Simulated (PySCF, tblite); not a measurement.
**C6H10OSeSi: geometry, infrared bands and NMR shifts**

Wanted: the infrared bands and NMR shifts of C6H10OSeSi (`CC(=O)[C@@H]1C=C(C)[Si@@H]1[SeH]`), by calculation.

Programs: tblite 0.8.0 and PySCF 2.14.0, with density-fitted response routines of our own. Each step states its level of theory. These are calculated values for one molecule in the gas phase, unless marked as measured. Atoms are numbered from 0 throughout.

**1. The molecule as given**

19 atoms, charge 0, multiplicity 1; geometry from: force field or distance geometry start.

Bonds of the start (Å): C0–C1 1.50, C1–O2 1.19, C1–C3 1.49, C3–C4 1.46, C4–C5 1.29, C5–C6 1.51, C5–Si7 1.80, Si7–Se8 2.27, Si7–C3 1.82, C0–H9 1.11, C0–H10 1.10, C0–H11 1.12, C3–H12 1.13, C4–H13 1.14, C6–H14 1.09, C6–H15 1.11, C6–H16 1.12, Si7–H17 1.47, Se8–H18 1.55.

**2. Geometry optimisation with GFN2-xTB**

What the job is given:

```
{"job": {"kind": "relax", "xc": "GFN2-xTB", "basis": "xTB"}, "charge": 0, "multiplicity": 1}
C      2.502500     1.392400    -0.123500
C      1.247400     0.908000    -0.791800
O      0.682000     1.593900    -1.583300
C      0.783800    -0.450900    -0.406300
C     -0.435500    -0.929000    -1.045200
C     -1.275200    -0.994700    -0.073800
C     -2.732600    -1.400900    -0.003900
Si    -0.106200    -0.433000     1.181100
Se    -0.349000     1.692500     1.929900
H      2.309600     2.328500     0.439300
H      3.342600     1.454700    -0.835800
H      2.800600     0.639300     0.649900
H      1.619800    -1.211800    -0.381000
H     -0.585900    -1.167200    -2.145200
H     -3.218300    -1.197200    -0.953100
H     -2.723000    -2.485800     0.245300
H     -3.142300    -0.843900     0.870900
H      0.285200    -1.414100     2.205600
H     -1.015400     2.528400     0.813400
```

Run with:

```sh
$ OMP_NUM_THREADS=1 python probes_run.py task.json out
```

One launch serves the whole session: the jobs run in the order shown.

**Question.** This job is followed by: GFN2-xTB harmonic vibrations, gas phase; GIAO PBE0/pcSseg-1 NMR shielding, non-relativistic, gas phase. Predict these results of the whole session: strongest single infrared mode (GFN2-xTB); zero-point energy (GFN2-xTB); 13C shifts against TMS (PBE0/pcSseg-1); 1H shifts against TMS (PBE0/pcSseg-1, means over atoms taken as alike); 17O shifts against H2O (PBE0/pcSseg-1); 29Si shifts against TMS (PBE0/pcSseg-1); 77Se shifts against Me2Se (PBE0/pcSseg-1).

**Answer**, as computed:

| quantity | value |
| --- | --- |
| strongest single infrared mode (GFN2-xTB) | 2278 cm⁻¹, 305 km/mol |
| zero-point energy (GFN2-xTB) | 86.6 kcal/mol |
| 13C shifts against TMS (PBE0/pcSseg-1) | 216.4, 167.7, 149.3, 54.6, 34.5, 20.7 ppm |
| 1H shifts against TMS (PBE0/pcSseg-1, means over atoms taken as alike) | 6.53, 5.82, 3.92, 2.76, 2.14, 1.92 ppm |
| 17O shifts against H2O (PBE0/pcSseg-1) | 626.5 ppm |
| 29Si shifts against TMS (PBE0/pcSseg-1) | 1.9 ppm |
| 77Se shifts against Me2Se (PBE0/pcSseg-1) | -458 ppm |

What this shows: The optimisation took 122 steps and gained 1.114 eV; among the close pairs (by a distance rule), C3–Si7 changed most, from 1.820 to 1.976 Å. No mode is imaginary among the 51: a minimum at this level. The strongest single mode, at 2278 cm⁻¹, moves mainly H17. GFN2-xTB is a fitted tight-binding method: band positions and strengths are rough. Its intensities can rank the bands wrongly. The most deshielded carbon is C1 (ketone carbonyl carbon), at 216.4 ppm: low-lying n→π* states of the double bond to the heteroatom give a large paramagnetic term (-281 ppm). H13 (hydrogen on an alkene CH) lies farthest downfield among hydrogen, at 6.53 ppm; a vinylic proton, deshielded by the sp2 carbon and the C=C anisotropy. At PBE0/pcSseg-1: The widest tensor belongs to O2: span 1198 ppm, with a paramagnetic part of -696 ppm. Spin-orbit coupling is left out, which matters for shieldings and couplings at and beside the heavy atoms.

Wall time with 19 atoms in the input: PBE0/pcSseg-1 NMR shielding in PySCF, 55 s, on one thread of Arm Neoverse V1. The hosts were shared with other jobs.
